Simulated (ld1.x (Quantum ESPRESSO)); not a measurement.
**Pseudopotential generation for curium: ultrasoft, PBE**

Task: generate the file, and judge it by its errors in other configurations, its logarithmic derivatives, its ghosts and its cutoff.

The numbers are computed with ld1.x (Quantum ESPRESSO) 7.5 (PBE, scalar-relativistic, spin-unpolarised reference atom).

## 1. The atom and the settings

The settings as typed:

```
element                 : curium (Cm, Z = 96)
type                    : ultrasoft
frozen core             : [Xe] 4f14 5d10
valence charge          : 18
reference configuration : 5f7 6s2 6p6 6d1 7s1.75 7p0.25
partial waves           : 6s (bound): rcut 1.90, rcutus 2.20 bohr; 7s (bound): rcut 1.90, rcutus 2.20 bohr; 6p (bound): rcut 2.75, rcutus 2.95 bohr; 7p (bound): rcut 2.75, rcutus 2.95 bohr; 6d (bound): rcut 2.70, rcutus 2.86 bohr; 6d channel at 2.8 Ry: rcut 2.70, rcutus 2.86 bohr; 5f (bound): rcut 1.30, rcutus 1.45 bohr; 5f channel at 0.05 Ry: rcut 1.30, rcutus 1.45 bohr
local potential         : all-electron potential smoothed inside 3.15 bohr (lloc = -2)
core correction         : not asked for
augmentation charge     : PSQ, radius 1.20 bohr
```

An earlier all-electron run gives the scale for the radii.

All-electron outer shells of the reference configuration (PBE, scalar-relativistic, ld1.x):

| shell | level (eV) | outermost node (bohr) | outermost maximum (bohr) |
| --- | --- | --- | --- |
| 5p | -247.90 | 0.38 | 0.65 |
| 5d | -121.45 | 0.40 | 0.73 |
| 6s | -56.47 | 0.72 | 1.23 |
| 6p | -26.36 | 0.82 | 1.49 |
| 5f | -7.21 | 0.40 | 0.91 |
| 7s | -4.79 | 1.60 | 3.23 |
| 6d | -2.32 | 0.98 | 2.25 |
| 7p | -1.31 | 2.06 | 4.76 |

## 2. The generation run

Cm.in reads:

```
 &input
   title='Cm', zed=96., rel=1, dft='PBE', iswitch=3,
   config='[Rn] 5f7 6d1 7s1.75 7p0.25',
   nld=4, rlderiv=3.40, eminld=-6.0, emaxld=5.0, deld=0.02
 /
 &inputp
   pseudotype=3, tm=.true., lloc=-2, rcloc=3.15,
   nlcc=.false.,
   which_augfun='PSQ', rmatch_augfun=1.20,
   file_pseudopw='Cm.UPF', file_wfcaegen='ae.wfc', file_wfcncgen='nc.wfc', file_beta='beta', file_chi='chi', file_wfcusgen='us.wfc'
 /
8
6S  1  0   2.00   0.00  1.90  2.20  0.0
7S  2  0   1.75   0.00  1.90  2.20  0.0
6P  2  1   6.00   0.00  2.75  2.95  0.0
7P  3  1   0.25   0.00  2.75  2.95  0.0
6D  3  2   1.00   0.00  2.70  2.86  0.0
6D  3  2   0.00   2.80  2.70  2.86  0.0
5F  4  3   7.00   0.00  1.30  1.45  0.0
5F  4  3   0.00   0.05  1.30  1.45  0.0
 &test
   configts(1)='5f7 6s2 6p6 6d1 7s1.75 7p0.25'
 /
```

The run is started by

```console
ld1.x < Cm.in > Cm.out
```

The output, Cm.out (without the banner and most projector matrices):

```text
     Program LD1 v.7.5
     --------------------------- All-electron run ----------------------------

     Cm
     scalar relativistic calculation

     atomic number is 96.00
     dft =PBE   lsd =0 sic =0 latt =0  beta=0.20 tr2=1.0E-14
     Exchange-correlation= PBE
                           (   1   4   3   4   0   0   0)
     mesh =1295 r(mesh) = 100.54967 a.u. xmin = -7.00 dx = 0.01250
     1 Ry =  13.60569312 eV, c = 137.03599908

     n l     nl                  e(Ry)          e(Ha)          e(eV)
     1 0     1S 1( 2.00)     -9480.3154     -4740.1577   -128986.2619
     2 0     2S 1( 2.00)     -1802.2217      -901.1108    -24520.4748
     2 1     2P 1( 6.00)     -1471.8036      -735.9018    -20024.9076
     3 0     3S 1( 2.00)      -461.4681      -230.7341     -6278.5936
     3 1     3P 1( 6.00)      -370.7649      -185.3825     -5044.5140
     4 0     4S 1( 2.00)      -120.7401       -60.3701     -1642.7528
     4 1     4P 1( 6.00)       -91.1936       -45.5968     -1240.7520
     3 2     3D 1(10.00)      -297.6955      -148.8477     -4050.3534
     5 0     5S 1( 2.00)       -27.5422       -13.7711      -374.7311
     5 1     5P 1( 6.00)       -18.2203        -9.1102      -247.9001
     4 2     4D 1(10.00)       -63.4029       -31.7015      -862.6405
     6 0     6S 1( 2.00)        -4.1502        -2.0751       -56.4668
     5 2     5D 1(10.00)        -8.9266        -4.4633      -121.4519
     4 3     4F 1(14.00)       -34.5974       -17.2987      -470.7217
     6 1     6P 1( 6.00)        -1.9375        -0.9688       -26.3612
     5 3     5F 1( 7.00)        -0.5298        -0.2649        -7.2084
     6 2     6D 1( 1.00)        -0.1706        -0.0853        -2.3210
     7 0     7S 1( 1.75)        -0.3518        -0.1759        -4.7866
     7 1     7P 1( 0.25)        -0.0960        -0.0480        -1.3063

     final scf error:  4.2E-15 reached in  28 iterations

     Etot =  -62451.254293 Ry,  -31225.627146 Ha, -849692.601055 eV

     Ekin =   75031.772678 Ry,   37515.886339 Ha, 1020859.273527 eV
     Encl = -159524.236604 Ry,  -79762.118302 Ha,-2170437.808918 eV
     Eh   =   23061.182321 Ry,   11530.591160 Ha,  313763.369713 eV
     Exc  =   -1019.972687 Ry,    -509.986344 Ha,  -13877.435377 eV

     normalization and overlap integrals

     s(1S/1S) =  1.000000  <r> =   0.0128  <r2> =    0.0002  r(max) =   0.0075
     s(2S/2S) =  1.000000  <r> =   0.0536  <r2> =    0.0034  r(max) =   0.0450
     s(2P/2P) =  1.000000  <r> =   0.0506  <r2> =    0.0031  r(max) =   0.0392
     s(3S/3S) =  1.000000  <r> =   0.1385  <r2> =    0.0220  r(max) =   0.1285
     s(3P/3P) =  1.000000  <r> =   0.1439  <r2> =    0.0240  r(max) =   0.1318
     s(4S/4S) =  1.000000  <r> =   0.2986  <r2> =    0.1006  r(max) =   0.2860
     s(4P/4P) =  1.000000  <r> =   0.3237  <r2> =    0.1189  r(max) =   0.3082
     s(3D/3D) =  1.000000  <r> =   0.1312  <r2> =    0.0201  r(max) =   0.1079
     s(5S/5S) =  1.000000  <r> =   0.6128  <r2> =    0.4196  r(max) =   0.5831
     s(5P/5P) =  1.000000  <r> =   0.6923  <r2> =    0.5377  r(max) =   0.6526
     s(4D/4D) =  1.000000  <r> =   0.3351  <r2> =    0.1291  r(max) =   0.3082
     s(6S/6S) =  1.000000  <r> =   1.3433  <r2> =    2.0161  r(max) =   1.2345
     s(5D/5D) =  1.000000  <r> =   0.8043  <r2> =    0.7343  r(max) =   0.7303
     s(4F/4F) =  1.000000  <r> =   0.3275  <r2> =    0.1250  r(max) =   0.2653
     s(6P/6P) =  1.000000  <r> =   1.6810  <r2> =    3.1858  r(max) =   1.4891
     s(5F/5F) =  1.000000  <r> =   1.2294  <r2> =    1.8700  r(max) =   0.9145
     s(6D/6D) =  1.000000  <r> =   3.1537  <r2> =   12.1536  r(max) =   2.2494
     s(7S/7S) =  1.000000  <r> =   3.8009  <r2> =   16.3842  r(max) =   3.2322
     s(7P/7P) =  1.000000  <r> =   5.9354  <r2> =   40.7844  r(max) =   4.7619

     ------------------------ End of All-electron run ------------------------

     --------------------- Generating US pseudopotential ---------------------

      Generating local potential from pseudized AE potential:
      Matching radius rcloc =   3.1500
      Enforcing V''(0)=0 (lloc=-2)

      Local pseudo, rcloc= 3.113 Estimated cut-off energy=     3.43 Ry
      Wfc-us  6S rcutus= 2.194  Estimated cut-off energy=    11.68 Ry
      Wfc-us  7S rcutus= 2.194  Estimated cut-off energy=    23.42 Ry
      Wfc-us  6P rcutus= 2.961  Estimated cut-off energy=    10.00 Ry
      Wfc-us  7P rcutus= 2.961  Estimated cut-off energy=    18.64 Ry
      Wfc-us  6D rcutus= 2.888  Estimated cut-off energy=    13.61 Ry
      Wfc-us  6D rcutus= 2.888  Estimated cut-off energy=    12.03 Ry
      Wfc-us  5F rcutus= 1.434  Estimated cut-off energy=    76.73 Ry
      Wfc-us  5F rcutus= 1.434  Estimated cut-off energy=    79.71 Ry

     Q pseudized with Bessel functions
     Expected ecutrho=     428.8287 due to l1=  2   l2=  3

     ------------------- End of pseudopotential generation -------------------

     [... the all-electron block is printed once more ...]


     Computing logarithmic derivative in   3.41925
     Computing logarithmic derivative in   3.41925
     Computing the partial wave expansion
     R is outside the sphere for l=    0 j= 0.00
     R is outside the sphere for l=    0 j= 0.00
     R is outside the sphere for l=    1 j= 0.00
     R is outside the sphere for l=    1 j= 0.00
     R is outside the sphere for l=    2 j= 0.00
     R is outside the sphere for l=    2 j= 0.00
     R is outside the sphere for l=    3 j= 0.00
     R is outside the sphere for l=    3 j= 0.00

     ---------------------- Testing the pseudopotential ----------------------

     Cm
     scalar relativistic calculation

     atomic number is 96.00   valence charge is 18.00
     dft =PBE   lsd =0 sic =0 latt =0  beta=0.20 tr2=1.0E-14
     mesh =1295 r(mesh) = 100.54967 xmin = -7.00 dx = 0.01250

     n l     nl             e AE (Ry)        e PS (Ry)    De AE-PS (Ry)
     4 3     5F   1( 7.00)       -0.52981       -0.52977       -0.00004
     1 0     6S   1( 2.00)       -4.15023       -4.15020       -0.00003
     2 1     6P   1( 6.00)       -1.93752       -1.93749       -0.00003
     3 2     6D   1( 1.00)       -0.17059       -0.17058       -0.00001
     2 0     7S   1( 1.75)       -0.35181       -0.35180       -0.00000
     3 1     7P   1( 0.25)       -0.09601       -0.09601       -0.00000

     eps = 4.5E-16  iter =  6

     Etot =  -62451.254293 Ry,  -31225.627146 Ha, -849692.601055 eV
     Etotps =  -191.335687 Ry,     -95.667843 Ha,   -2603.254636 eV

     Ekin =      79.452470 Ry,      39.726235 Ha,    1081.005925 eV
     Encl =    -352.955180 Ry,    -176.477590 Ha,   -4802.199860 eV
     Ehrt =     172.831815 Ry,      86.415907 Ha,    2351.496636 eV
     Ecxc =     -19.652626 Ry,      -9.826313 Ha,    -267.387605 eV
     Epseu=     -71.012166 Ry,     -35.506083 Ha,    -966.169733 eV

     ---------------------- End of pseudopotential test ----------------------
```

It took 3.1 s on 1 thread of Neoverse-V1, shared host. (Generation and the later configuration tests together.)

Partial waves on a coarse radial grid (AE all-electron, PS pseudo):

```csv
r (bohr),7p AE,7p PS,5f AE,5f PS
0.148,-0.0158,0.0213,-0.3871,0.0023
0.295,0.0604,0.0812,-0.3756,0.0332
0.443,-0.0715,0.1709,0.1653,0.1400
0.590,-0.1080,0.2753,0.6344,0.3385
0.738,-0.0408,0.3795,0.8891,0.5866
0.885,0.0540,0.4663,0.9697,0.7945
1.033,0.1311,0.5242,0.9497,0.8938
1.180,0.1745,0.5445,0.8809,0.8761
1.328,0.1861,0.5254,0.7925,0.7932
1.475,0.1723,0.4706,0.7012,0.7012
1.623,0.1405,0.3875,0.6135,0.6135
1.770,0.0977,0.2880,0.5341,0.5341
1.918,0.0484,0.1822,0.4630,0.4630
2.065,-0.0030,0.0814,0.4011,0.4011
2.213,-0.0548,-0.0088,0.3471,0.3471
2.360,-0.1044,-0.0838,0.3008,0.3008
2.508,-0.1516,-0.1449,0.2607,0.2607
2.655,-0.1952,-0.1939,0.2266,0.2266
2.802,-0.2351,-0.2350,0.1972,0.1972
2.950,-0.2715,-0.2715,0.1718,0.1718
3.098,-0.3040,-0.3040,0.1500,0.1500
3.245,-0.3327,-0.3327,0.1313,0.1313
3.393,-0.3580,-0.3580,0.1150,0.1150
3.540,-0.3796,-0.3796,0.1010,0.1010
3.688,-0.3982,-0.3982,0.0887,0.0887
3.835,-0.4136,-0.4136,0.0781,0.0781
```

(Continued in part 2 of 2.)
